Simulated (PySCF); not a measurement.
# C₄H₇AlO: NMR shifts at several levels of theory

How much do the NMR shifts of C₄H₇AlO (`C#[C][AlH][O]CC`) depend on the level of theory, and what does each level cost?

Computed with PySCF 2.14.0, with density-fitted response routines of our own, on a single molecule in the gas phase. Atoms are numbered from 0 throughout.

**1. Starting geometry**

13 atoms, charge 0, multiplicity 1; geometry from: GFN2-xTB. The atoms were then displaced at random by about 0.01 Å, so the start is not that level's minimum.

Bonds of the start (Å): C0–C1 1.24, C1–Al2 1.96, Al2–O3 1.59, O3–C4 1.43, C4–C5 1.52, C0–H6 1.03, Al2–H7 1.54, C4–H8 1.09, C4–H9 1.12, C5–H10 1.10, C5–H11 1.08, C5–H12 1.09.

**2. Relaxing the molecule at PBE0-D3(BJ)/def2-SVP**

What the job is given:

```
{"job": {"xc": "PBE0", "basis": "def2-SVP", "d3": "d3bj", "grid": 1, "shake": 0.01, "kind": "geom"}, "charge": 0, "multiplicity": 1}
C      3.426860    -2.163470    -0.679960
C      2.700610    -1.186290    -0.438390
Al     1.562640     0.355880    -0.048480
O      0.052900     0.236930     0.450580
C     -1.338320     0.150910     0.783710
C     -2.202240     0.883650    -0.235080
H      4.030340    -2.970640    -0.900690
H      2.127950     1.788320    -0.157450
H     -1.628610    -0.892400     0.870080
H     -1.478970     0.607070     1.793560
H     -3.254880     0.811110     0.058100
H     -2.057010     0.426580    -1.206060
H     -1.935440     1.935470    -0.300250
```

On the command line:

```
OMP_NUM_THREADS=1 python probes_run.py task.json out
```

The driver reads the jobs from task.json and runs them one after another.

Output:

```text
step   0  E = -473.62813968  max force = 0.083802
step   1  E = -473.63764070  max force = 0.013727
step   2  E = -473.63818208  max force = 0.003525
step   3  E = -473.63822935  max force = 0.001452
step   4  E = -473.63826317  max force = 0.001571
step   5  E = -473.63831743  max force = 0.003216
step   6  E = -473.63857977  max force = 0.009247
step   7  E = -473.63716970  max force = 0.029309
step   8  E = -473.63888265  max force = 0.015554
step   9  E = -473.63939211  max force = 0.011407
step  10  E = -473.63987155  max force = 0.014276
step  11  E = -473.64030023  max force = 0.003510
step  12  E = -473.64046633  max force = 0.002127
step  13  E = -473.64056336  max force = 0.001592
step  14  E = -473.64071133  max force = 0.000845
step  15  E = -473.64072373  max force = 0.000470
step  16  E = -473.64073070  max force = 0.000126
optimisation converged
```

It took 94 s on 1 thread of Arm Neoverse V1, shared host; peak memory 0.49 GiB.

The steps of the relaxation: (the energy doesn't fall at every step)

| step | energy from step 0 (eV) | largest force component (eV/Å) |
| --- | --- | --- |
| 0 | 0.0000 | 4.3093 |
| 1 | -0.2585 | 0.7059 |
| 2 | -0.2733 | 0.1813 |
| 3 | -0.2746 | 0.0747 |
| 4 | -0.2755 | 0.0808 |
| 5 | -0.2770 | 0.1654 |
| 6 | -0.2841 | 0.4755 |
| 7 | -0.2457 | 1.5071 |
| 8 | -0.2923 | 0.7998 |
| 9 | -0.3062 | 0.5866 |
| 10 | -0.3192 | 0.7341 |
| 11 | -0.3309 | 0.1805 |
| 12 | -0.3354 | 0.1094 |
| 13 | -0.3381 | 0.0819 |
| 14 | -0.3421 | 0.0435 |
| 15 | -0.3424 | 0.0242 |
| 16 | -0.3426 | 0.0065 |

Distances of close pairs at the start and the end, largest changes first:

| bond | before (Å) | after (Å) | change (Å) |
| --- | --- | --- | --- |
| Al2–O3 | 1.595 | 1.694 | +0.100 |
| C0–H6 | 1.032 | 1.076 | +0.045 |
| C1–Al2 | 1.956 | 1.913 | -0.043 |
| O3–C4 | 1.433 | 1.397 | -0.036 |
| Al2–H7 | 1.544 | 1.572 | +0.028 |
| C4–H8 | 1.086 | 1.108 | +0.022 |
| C0–C1 | 1.241 | 1.222 | -0.020 |
| C5–H11 | 1.083 | 1.101 | +0.018 |

The final coordinates are the input of the step that follows.

| at the end point | value |
| --- | --- |
| point group (found at 0.08 Å tolerance) | C1 |
| rotational constants (GHz, main isotopes) | 5.186, 1.443, 1.206 |
| dipole moment (D) | 1.41 |

**3. Shielding tensors: PBE0/pcSseg-1**

What the job is given:

```
{"job": {"kind": "nmr", "xc": "PBE0", "basis": "pcSseg-1", "pop": false}, "charge": 0, "multiplicity": 1}
C      2.752057    -2.093193    -0.484697
C      2.338524    -0.968658    -0.246909
Al     1.705257     0.794000     0.142367
O      0.071495     1.001140     0.541422
C     -1.070082     0.206146     0.666588
C     -2.105648     0.571333    -0.376435
H      3.118290    -3.083365    -0.694649
H      2.619331     2.072205     0.118548
H     -0.818691    -0.869617     0.583260
H     -1.495398     0.352963     1.676639
H     -3.021170    -0.026321    -0.246626
H     -1.717763     0.389930    -1.391121
H     -2.370556     1.636570    -0.298567
```

Level: GIAO PBE0/pcSseg-1 NMR shielding, non-relativistic, gas phase.

Output:

```text
coarse grid: 11400 points
cycle   1  E = -473.6690105445  dE =  4.381e-01  |g| = 8.015e-01  |ddm| = 3.241e+00
cycle   2  E = -473.3731958147  dE =  2.958e-01  |g| = 1.440e+00  |ddm| = 1.671e+00
cycle   3  E = -473.7922062591  dE = -4.190e-01  |g| = 1.900e-01  |ddm| = 1.174e+00
cycle   4  E = -473.8002152644  dE = -8.009e-03  |g| = 5.044e-02  |ddm| = 1.897e-01
cycle   5  E = -473.8007292542  dE = -5.140e-04  |g| = 2.584e-02  |ddm| = 5.627e-02
cycle   6  E = -473.8008839617  dE = -1.547e-04  |g| = 8.458e-03  |ddm| = 2.049e-02
cycle   7  E = -473.8009016473  dE = -1.769e-05  |g| = 1.296e-03  |ddm| = 5.905e-03
cycle   8  E = -473.8009020220  dE = -3.747e-07  |g| = 3.865e-04  |ddm| = 1.188e-03
final grid: 105536 points
cycle   9  E = -473.8483905812  dE = -1.492e-05  |g| = 1.020e-02  |ddm| = 2.692e-02
cycle  10  E = -473.8483656897  dE =  2.489e-05  |g| = 1.564e-02  |ddm| = 1.575e-02
cycle  11  E = -473.8484105515  dE = -4.486e-05  |g| = 1.570e-03  |ddm| = 9.782e-03
cycle  12  E = -473.8484111045  dE = -5.530e-07  |g| = 1.356e-04  |ddm| = 1.269e-03
cycle  13  E = -473.8484111078  dE = -3.282e-09  |g| = 6.232e-05  |ddm| = 1.699e-04
cycle  14  E = -473.8484111083  dE = -5.178e-10  |g| = 4.231e-05  |ddm| = 6.993e-05
cycle  15  E = -473.8484111088  dE = -4.547e-10  |g| = 9.581e-06  |ddm| = 3.206e-05
converged SCF energy = -473.8484111088

GIAO shielding tensors (ppm)
atom      isotropic    diamagn.    paramagn.     s11        s22        s33       span
  0 C       80.123     261.186    -181.064    -12.875     -7.967    261.210    274.085
  1 C       91.480     253.883    -162.403     -6.345     -4.065    284.849    291.194
  2 Al     420.349     797.104    -376.755    392.610    400.633    467.806     75.195
  3 O      228.269     397.000    -168.731    106.956    251.673    326.178    219.222
  4 C      121.711     242.074    -120.363     91.341    109.603    164.188     72.847
  5 C      161.328     247.781     -86.453    142.225    158.602    183.158     40.933
  6 H       29.249      31.796      -2.547     24.087     24.233     39.427     15.339
  7 H       27.286      28.122      -0.836     23.514     25.227     33.116      9.602
  8 H       27.021      31.278      -4.257     22.123     28.276     30.665      8.542
  9 H       27.280      28.768      -1.489     22.278     27.060     32.501     10.223
 10 H       30.260      28.204       2.056     26.714     27.253     36.814     10.100
 11 H       30.145      30.423      -0.278     26.821     29.049     34.565      7.744
 12 H       29.745      28.385       1.360     26.495     27.761     34.978      8.483
```

Wall time 22 s (1 thread of Arm Neoverse V1, shared host); peak memory 0.75 GiB.

The references, computed at this level on geometries of the same kind, shield at (ppm): 1H TMS 31.27, 13C TMS 184.4, 17O H2O 334.6, 27Al AlH4- 489.3. Their shielding less the atom's gives the shift. The references are single molecules in the gas phase, so shifts against H2O, NH3, PH3, H3PO4 or CFCl3 are not on the usual liquid scales and can be off by tens of ppm. Shifts against hydride references such as AlH4− lie on their own scale. Atoms listed in one row are averaged.

| atoms | environment | σ (ppm) | δ (ppm) |
| --- | --- | --- | --- |
| C0 | terminal alkyne carbon | 80.1 | 104.3 |
| C1 | alkyne carbon | 91.5 | 92.9 |
| C4 | sp3 CH2 bonded to O | 121.7 | 62.7 |
| C5 | methyl carbon | 161.3 | 23.1 |
| H8, H9 | hydrogen on an sp3 CH2 bonded to O | 27.15 | 4.12 |
| H7 | hydrogen on an aluminium bonded to C, O | 27.29 | 3.98 |
| H6 | hydrogen on a terminal alkyne carbon | 29.25 | 2.02 |
| H10, H11, H12 | hydrogen on a methyl carbon | 30.05 | 1.22 |
| Al2 | aluminium bonded to C, O, H | 420.3 | 68.9 |
| O3 | oxygen bonded to C, Al | 228.3 | 106.3 |

**4. Nuclear shieldings: mPW1PW91/pcSseg-1**

The job, as its differences from that of step 3:

```diff
@@ -1,2 +1,2 @@
-{"job": {"kind": "nmr", "xc": "PBE0", "basis": "pcSseg-1", "pop": false}, "charge": 0, "multiplicity": 1}
+{"job": {"kind": "nmr", "xc": "mPW1PW91", "basis": "pcSseg-1", "pop": false}, "charge": 0, "multiplicity": 1}
 C      2.752057    -2.093193    -0.484697
```

Level: GIAO mPW1PW91/pcSseg-1 NMR shielding, non-relativistic, gas phase.

Output:

```text
coarse grid: 11400 points
cycle   1  E = -474.0013721822  dE =  4.391e-01  |g| = 8.155e-01  |ddm| = 3.244e+00
cycle   2  E = -473.6938414917  dE =  3.075e-01  |g| = 1.466e+00  |ddm| = 1.683e+00
cycle   3  E = -474.1283348563  dE = -4.345e-01  |g| = 1.920e-01  |ddm| = 1.192e+00
cycle   4  E = -474.1365143914  dE = -8.180e-03  |g| = 5.174e-02  |ddm| = 1.923e-01
cycle   5  E = -474.1370720041  dE = -5.576e-04  |g| = 2.516e-02  |ddm| = 5.647e-02
cycle   6  E = -474.1372163726  dE = -1.444e-04  |g| = 8.857e-03  |ddm| = 2.037e-02
cycle   7  E = -474.1372359058  dE = -1.953e-05  |g| = 1.331e-03  |ddm| = 6.151e-03
cycle   8  E = -474.1372363002  dE = -3.944e-07  |g| = 3.979e-04  |ddm| = 1.220e-03
final grid: 105536 points
cycle   9  E = -474.1853103900  dE = -1.818e-05  |g| = 7.200e-03  |ddm| = 2.651e-02
cycle  10  E = -474.1852977560  dE =  1.263e-05  |g| = 1.113e-02  |ddm| = 1.099e-02
cycle  11  E = -474.1853201447  dE = -2.239e-05  |g| = 1.056e-03  |ddm| = 6.835e-03
cycle  12  E = -474.1853203962  dE = -2.515e-07  |g| = 1.171e-04  |ddm| = 8.778e-04
cycle  13  E = -474.1853203983  dE = -2.127e-09  |g| = 6.655e-05  |ddm| = 1.374e-04
cycle  14  E = -474.1853203990  dE = -6.789e-10  |g| = 4.059e-05  |ddm| = 6.671e-05
cycle  15  E = -474.1853203994  dE = -4.303e-10  |g| = 6.216e-06  |ddm| = 3.002e-05
converged SCF energy = -474.1853203994

GIAO shielding tensors (ppm)
atom      isotropic    diamagn.    paramagn.     s11        s22        s33       span
  0 C       79.585     260.853    -181.268    -13.810     -8.769    261.334    275.145
  1 C       91.096     253.977    -162.881     -7.021     -4.567    284.875    291.895
  2 Al     421.339     797.086    -375.747    392.961    401.964    469.093     76.132
  3 O      229.572     397.235    -167.663    109.518    253.516    325.681    216.162
  4 C      120.872     242.126    -121.254     90.600    108.792    163.224     72.623
  5 C      160.392     247.741     -87.349    141.511    157.645    182.019     40.508
  6 H       29.301      31.922      -2.621     24.153     24.293     39.457     15.304
  7 H       27.380      28.197      -0.817     23.618     25.327     33.195      9.577
  8 H       27.091      31.347      -4.256     22.208     28.335     30.731      8.523
  9 H       27.348      28.805      -1.457     22.370     27.120     32.554     10.184
 10 H       30.315      28.227       2.088     26.793     27.323     36.828     10.034
 11 H       30.192      30.489      -0.297     26.888     29.114     34.574      7.685
 12 H       29.796      28.412       1.384     26.562     27.835     34.991      8.429
```

It took 19 s on 1 thread of Arm Neoverse V1, shared host; peak memory 0.75 GiB.

Key values: δ C0 104.0, C1 92.4, C4 62.7, C5 23.2, H8 4.10, H7 3.94 ppm (means over like atoms).

**5. Nuclear shieldings: WP04/pcSseg-1**

The job, as its differences from that of step 4:

```diff
@@ -1,2 +1,2 @@
-{"job": {"kind": "nmr", "xc": "mPW1PW91", "basis": "pcSseg-1", "pop": false}, "charge": 0, "multiplicity": 1}
+{"job": {"kind": "nmr", "xc": "WP04", "basis": "pcSseg-1", "pop": false}, "charge": 0, "multiplicity": 1}
 C      2.752057    -2.093193    -0.484697
```

With the program's defaults for keys left out, this is: GIAO WP04/pcSseg-1 NMR shielding, non-relativistic, gas phase.

Output:

```text
coarse grid: 11400 points
cycle   1  E = -482.2492632072  dE =  4.411e-01  |g| = 1.178e+00  |ddm| = 3.403e+00
cycle   2  E = -481.0413545746  dE =  1.208e+00  |g| = 2.515e+00  |ddm| = 2.626e+00
cycle   3  E = -482.4818437935  dE = -1.440e+00  |g| = 4.184e-01  |ddm| = 2.175e+00
cycle   4  E = -482.5205780007  dE = -3.873e-02  |g| = 1.430e-01  |ddm| = 4.664e-01
cycle   5  E = -482.5253928110  dE = -4.815e-03  |g| = 5.148e-02  |ddm| = 1.542e-01
cycle   6  E = -482.5256181731  dE = -2.254e-04  |g| = 4.183e-02  |ddm| = 5.501e-02
cycle   7  E = -482.5260618530  dE = -4.437e-04  |g| = 5.949e-03  |ddm| = 2.781e-02
cycle   8  E = -482.5260691006  dE = -7.248e-06  |g| = 1.698e-03  |ddm| = 4.899e-03
final grid: 105536 points
cycle   9  E = -482.5937516525  dE = -3.259e-05  |g| = 8.906e-03  |ddm| = 3.614e-02
cycle  10  E = -482.5937244544  dE =  2.720e-05  |g| = 1.507e-02  |ddm| = 1.495e-02
cycle  11  E = -482.5937668877  dE = -4.243e-05  |g| = 1.948e-03  |ddm| = 9.554e-03
cycle  12  E = -482.5937677068  dE = -8.191e-07  |g| = 5.801e-04  |ddm| = 1.637e-03
cycle  13  E = -482.5937677618  dE = -5.495e-08  |g| = 3.249e-04  |ddm| = 5.373e-04
cycle  14  E = -482.5937677887  dE = -2.697e-08  |g| = 5.243e-05  |ddm| = 2.429e-04
cycle  15  E = -482.5937677894  dE = -6.629e-10  |g| = 1.210e-05  |ddm| = 5.629e-05
converged SCF energy = -482.5937677894

GIAO shielding tensors (ppm)
atom      isotropic    diamagn.    paramagn.     s11        s22        s33       span
  0 C       76.603     260.932    -184.330    -20.115    -14.179    264.102    284.217
  1 C       87.360     251.931    -164.571    -13.315     -9.515    284.911    298.226
  2 Al     439.491     798.698    -359.207    406.201    424.369    487.904     81.702
  3 O      238.279     400.206    -161.927    139.449    264.059    311.328    171.879
  4 C      107.857     243.553    -135.696     77.222     95.825    150.523     73.301
  5 C      148.908     247.997     -99.088    131.638    145.531    169.555     37.917
  6 H       29.798      32.763      -2.965     24.776     24.881     39.736     14.961
  7 H       28.421      29.207      -0.787     24.783     26.366     34.113      9.329
  8 H       27.565      32.414      -4.849     22.926     28.613     31.156      8.231
  9 H       27.798      28.902      -1.105     23.163     27.485     32.745      9.582
 10 H       30.606      28.124       2.482     27.378     27.795     36.646      9.268
 11 H       30.459      31.467      -1.009     27.374     29.537     34.465      7.091
 12 H       30.098      28.520       1.577     27.068     28.331     34.893      7.825
```

It took 22 s on 1 thread of Arm Neoverse V1, shared host; peak memory 0.75 GiB.

In short: δ C0 95.8, C1 85.1, C4 64.6, C5 23.5, H8 3.88, H7 3.14 ppm (means over like atoms).

**6. NMR shieldings: B97-2/pcSseg-1**

The job, as its differences from that of step 5:

```diff
@@ -1,2 +1,2 @@
-{"job": {"kind": "nmr", "xc": "WP04", "basis": "pcSseg-1", "pop": false}, "charge": 0, "multiplicity": 1}
+{"job": {"kind": "nmr", "xc": "B97-2", "basis": "pcSseg-1", "pop": false}, "charge": 0, "multiplicity": 1}
 C      2.752057    -2.093193    -0.484697
```

Method: GIAO B97-2/pcSseg-1 NMR shielding, non-relativistic, gas phase.

Output:

```text
coarse grid: 11400 points
cycle   1  E = -473.9803271155  dE =  4.250e-01  |g| = 8.291e-01  |ddm| = 3.256e+00
cycle   2  E = -473.6067795385  dE =  3.735e-01  |g| = 1.559e+00  |ddm| = 1.783e+00
cycle   3  E = -474.1114388603  dE = -5.047e-01  |g| = 2.096e-01  |ddm| = 1.303e+00
cycle   4  E = -474.1214982970  dE = -1.006e-02  |g| = 5.857e-02  |ddm| = 2.221e-01
cycle   5  E = -474.1222024591  dE = -7.042e-04  |g| = 2.947e-02  |ddm| = 6.482e-02
cycle   6  E = -474.1224006381  dE = -1.982e-04  |g| = 1.072e-02  |ddm| = 2.438e-02
cycle   7  E = -474.1224299023  dE = -2.926e-05  |g| = 1.597e-03  |ddm| = 7.613e-03
cycle   8  E = -474.1224304449  dE = -5.427e-07  |g| = 5.061e-04  |ddm| = 1.471e-03
final grid: 105536 points
cycle   9  E = -474.1642560351  dE = -3.567e-05  |g| = 7.363e-03  |ddm| = 3.230e-02
cycle  10  E = -474.1642422614  dE =  1.377e-05  |g| = 1.121e-02  |ddm| = 1.109e-02
cycle  11  E = -474.1642635310  dE = -2.127e-05  |g| = 1.286e-03  |ddm| = 7.447e-03
cycle  12  E = -474.1642637949  dE = -2.639e-07  |g| = 1.542e-04  |ddm| = 1.056e-03
cycle  13  E = -474.1642638005  dE = -5.581e-09  |g| = 6.206e-05  |ddm| = 1.983e-04
cycle  14  E = -474.1642638010  dE = -5.061e-10  |g| = 4.303e-05  |ddm| = 6.605e-05
cycle  15  E = -474.1642638015  dE = -4.940e-10  |g| = 4.840e-06  |ddm| = 2.965e-05
converged SCF energy = -474.1642638015

GIAO shielding tensors (ppm)
atom      isotropic    diamagn.    paramagn.     s11        s22        s33       span
  0 C       83.061     260.815    -177.755     -8.886     -3.794    261.862    270.748
  1 C       94.526     253.923    -159.396     -1.736      0.793    284.523    286.259
  2 Al     432.116     797.249    -365.133    402.932    414.863    478.554     75.622
  3 O      231.606     397.426    -165.819    115.507    254.722    324.590    209.082
  4 C      121.192     242.162    -120.970     91.305    109.332    162.939     71.634
  5 C      160.462     247.605     -87.143    142.047    157.460    181.878     39.830
  6 H       29.357      32.082      -2.725     24.187     24.326     39.558     15.372
  7 H       27.552      28.356      -0.804     23.801     25.499     33.355      9.555
  8 H       27.141      31.498      -4.357     22.271     28.365     30.788      8.518
  9 H       27.399      28.825      -1.425     22.449     27.166     32.583     10.134
 10 H       30.354      28.259       2.095     26.876     27.396     36.788      9.912
 11 H       30.254      30.639      -0.385     26.997     29.196     34.567      7.570
 12 H       29.856      28.468       1.388     26.669     27.915     34.984      8.315
```

Wall time 22 s (1 thread of Arm Neoverse V1, shared host); peak memory 0.75 GiB.

Key values: δ C0 100.6, C1 89.2, C4 62.5, C5 23.2, H8 4.10, H7 3.82 ppm (means over like atoms).

**7. Shielding tensors: BHandHLYP/pcSseg-1**

The job, as its differences from that of step 6:

```diff
@@ -1,2 +1,2 @@
-{"job": {"kind": "nmr", "xc": "B97-2", "basis": "pcSseg-1", "pop": false}, "charge": 0, "multiplicity": 1}
+{"job": {"kind": "nmr", "xc": "BHandHLYP", "basis": "pcSseg-1", "pop": false}, "charge": 0, "multiplicity": 1}
 C      2.752057    -2.093193    -0.484697
```

With the program's defaults for keys left out, this is: GIAO BHandHLYP/pcSseg-1 NMR shielding, non-relativistic, gas phase.

Output:

```text
coarse grid: 11400 points
cycle   1  E = -473.9582873138  dE =  4.962e-01  |g| = 7.365e-01  |ddm| = 3.187e+00
cycle   2  E = -473.9066569917  dE =  5.163e-02  |g| = 9.325e-01  |ddm| = 1.208e+00
cycle   3  E = -474.0677908318  dE = -1.611e-01  |g| = 9.057e-02  |ddm| = 6.729e-01
cycle   4  E = -474.0693776062  dE = -1.587e-03  |g| = 3.445e-02  |ddm| = 8.447e-02
cycle   5  E = -474.0696646061  dE = -2.870e-04  |g| = 1.105e-02  |ddm| = 4.192e-02
cycle   6  E = -474.0696929178  dE = -2.831e-05  |g| = 3.738e-03  |ddm| = 8.660e-03
cycle   7  E = -474.0696965184  dE = -3.601e-06  |g| = 4.193e-04  |ddm| = 3.023e-03
final grid: 105536 points
cycle   8  E = -474.1070441205  dE = -1.124e-05  |g| = 2.699e-03  |ddm| = 1.136e-02
cycle   9  E = -474.1070444504  dE = -3.299e-07  |g| = 2.522e-03  |ddm| = 3.580e-03
cycle  10  E = -474.1070458157  dE = -1.365e-06  |g| = 3.187e-04  |ddm| = 1.614e-03
cycle  11  E = -474.1070458328  dE = -1.706e-08  |g| = 1.278e-04  |ddm| = 2.690e-04
cycle  12  E = -474.1070458368  dE = -4.094e-09  |g| = 2.833e-05  |ddm| = 1.138e-04
cycle  13  E = -474.1070458371  dE = -3.049e-10  |g| = 1.900e-05  |ddm| = 3.536e-05
converged SCF energy = -474.1070458371

GIAO shielding tensors (ppm)
atom      isotropic    diamagn.    paramagn.     s11        s22        s33       span
  0 C       77.985     262.230    -184.245    -17.174    -10.721    261.849    279.023
  1 C       90.279     254.338    -164.059    -10.045     -5.690    286.572    296.617
  2 Al     429.677     795.773    -366.096    398.872    409.279    480.880     82.008
  3 O      246.875     398.412    -151.537    139.396    268.441    332.789    193.393
  4 C      123.366     240.617    -117.251     94.488    111.704    163.907     69.419
  5 C      160.649     246.530     -85.881    141.514    158.138    182.294     40.780
  6 H       29.363      31.632      -2.268     24.194     24.325     39.571     15.376
  7 H       27.609      28.316      -0.707     23.851     25.536     33.441      9.590
  8 H       27.427      31.411      -3.984     22.528     28.645     31.106      8.578
  9 H       27.613      28.909      -1.296     22.635     27.297     32.906     10.270
 10 H       30.466      28.288       2.178     26.913     27.433     37.052     10.139
 11 H       30.287      30.566      -0.279     26.884     29.233     34.744      7.860
 12 H       29.880      28.460       1.421     26.545     27.930     35.165      8.621
```

Wall time 23 s (1 thread of Arm Neoverse V1, shared host); peak memory 0.75 GiB.

Key values: δ C0 106.0, C1 93.7, C4 60.6, C5 23.3, H8 3.92, H7 3.83 ppm (means over like atoms).

[end of part 1 of 2]
